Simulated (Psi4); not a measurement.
# A workflow on TaCl3O (SMILES [O]=[Ta]([Cl])([Cl])[Cl]), part 3 of 3

Psi4 1.11.

### 5 The energy at MP2/def2-QZVPP (density fitting, core potential, density fitting for correlation) (run 12)

Input file calc.dat:

```
memory 4.4 GB

molecule {
  O     -1.57637741     0.10367982     3.04542404
  Ta    -0.07107638    -0.04675749     0.21056651
  Cl     3.10346887    -2.94117730     0.58056733
  Cl    -2.98226939    -1.25601592    -2.73097550
  Cl     1.49042699     3.88070944    -0.64200799
  units au
  symmetry c1
}

set basis def2-QZVPP
set reference rhf
set scf_type df
set num_frozen_docc 16

E = energy("mp2")
print_variables()
```

On the command line:

```bash
psi4 -i calc.dat -o calc.out -n 2
```

calc.out (excerpt; [...] marks lines left out):

```text
[...]
    !!!  WARNING: ECP capability is in beta. Please check occupations closely.  !!!
[...]
  Running in c1 symmetry.
[...]
  Nuclear repulsion =  374.705547786708451
[...]
  Multiplicity = 1
[...]
  Nalpha       = 36
  Nbeta        = 36
[...]
    Number of basis functions: 348
[...]
   @DF-RHF iter   1: -1509.84661817091387   -7.93766e-01   2.35111e-03 DIIS/ADIIS
[...]
   @DF-RHF iter  15: -1510.14694673808572   -3.97904e-11   5.15732e-09 DIIS
[...]
  @DF-RHF Final Energy: -1510.14694673808572
   => Energetics <=
    Nuclear Repulsion Energy =            374.7055477867084505
    One-Electron Energy =               -2850.9009731764026583
    Two-Electron Energy =                 966.0484786516085478
    Total Energy =                      -1510.1469467380857168
[...]
```

It took 9.3 s on 2 threads of Intel Xeon 6975P-C (Granite Rapids), shared host; peak memory 1.2 GiB.

### 6 All runs side by side

| run | level | geom maxiter | max force g convergence | energy (Eh) | dipole moment (D) | HOMO energy (eV) | LUMO energy (eV) | wall time |
| --- | --- | --- | --- | --- | --- | --- | --- | --- |
| 1 | PBE-D4/def2-SVP (density fitting, core potential) | 60 | 0.0005 | -1512.037265 | 1.55 | -8.26 | -3.55 | 21 s |
| 2 | PBE0-D4/def2-TZVP (density fitting, core potential) | 50 | 0.0002 | -1512.666390 | 1.61 | -9.78 | -2.80 | 59 s |
| 3 | PBE0-D4/def2-TZVP (density fitting, core potential) | – | – | -1512.666389 | 1.61 | – | – | 2.8 min |
| 4 | PBE0-D4/def2-TZVP (density fitting, core potential) | 50 | 0.0002 | -1512.666387 | 1.62 | -9.78 | -2.79 | 73 s |
| 5 | PBE0-D4/def2-TZVP (density fitting, core potential) | – | – | -1512.666387 | 1.62 | – | – | 2.6 min |
| 6 | PBE-D4/def2-TZVPP (density fitting, core potential) | – | – | -1512.621353 | 1.52 | -8.29 | -3.50 | 9.9 s |
| 7 | r2SCAN-D4/def2-TZVPP (density fitting, core potential) | – | – | -1513.127124 | 1.56 | -8.68 | -3.42 | 16 s |
| 8 | B3LYP-D4/def2-TZVPP (density fitting, core potential) | – | – | -1513.282787 | 1.66 | -9.47 | -2.95 | 9.3 s |
| 9 | PBE0-D4/def2-TZVPP (density fitting, core potential) | – | – | -1512.671344 | 1.63 | -9.76 | -2.76 | 9.3 s |
| 10 | wB97M-V/def2-TZVPP (density fitting, core potential) | – | – | -1513.038032 | 1.64 | -12.08 | -0.72 | 19 s |
| 11 | CCSD(T)/def2-TZVPP (density fitting, core potential, density fitting for correlation) | – | – | -1511.391371 | – | -13.20 | 0.80 | 6.4 min |
| 12 | MP2/def2-QZVPP (density fitting, core potential, density fitting for correlation) | – | – | -1511.492342 | – | -13.19 | 0.79 | 9.3 s |

### 7 Summary of results

This closing draws on all 3 parts.

| quantity | value |
| --- | --- |
| run 12, MP2/def2-QZVPP: total energy | -1511.49234 Eh |
| run 12, MP2/def2-QZVPP: HOMO energy (Hartree–Fock orbitals) | -13.19 eV |
| run 12, MP2/def2-QZVPP: LUMO energy (Hartree–Fock orbitals) | 0.79 eV |
| run 12, MP2/def2-QZVPP: HOMO–LUMO gap (Hartree–Fock orbitals) | 13.98 eV |
| run 12, MP2/def2-QZVPP: correlation energy (16 core orbitals frozen) | -1345.4 mEh |

**Reading.** Over runs 5, 6, 7, 8, 9, 10 the dipole moment (its size) runs from 1.52 D (PBE-D4/def2-TZVPP) to 1.66 D (B3LYP-D4/def2-TZVPP). Over runs 6, 7, 8, 9, 10 the HOMO–LUMO gap runs from 4.80 eV (PBE-D4/def2-TZVPP) to 11.35 eV (wB97M-V/def2-TZVPP). Totals of different functionals can't be ranked against each other. All runs together took 16 min, the longest 6.4 min.
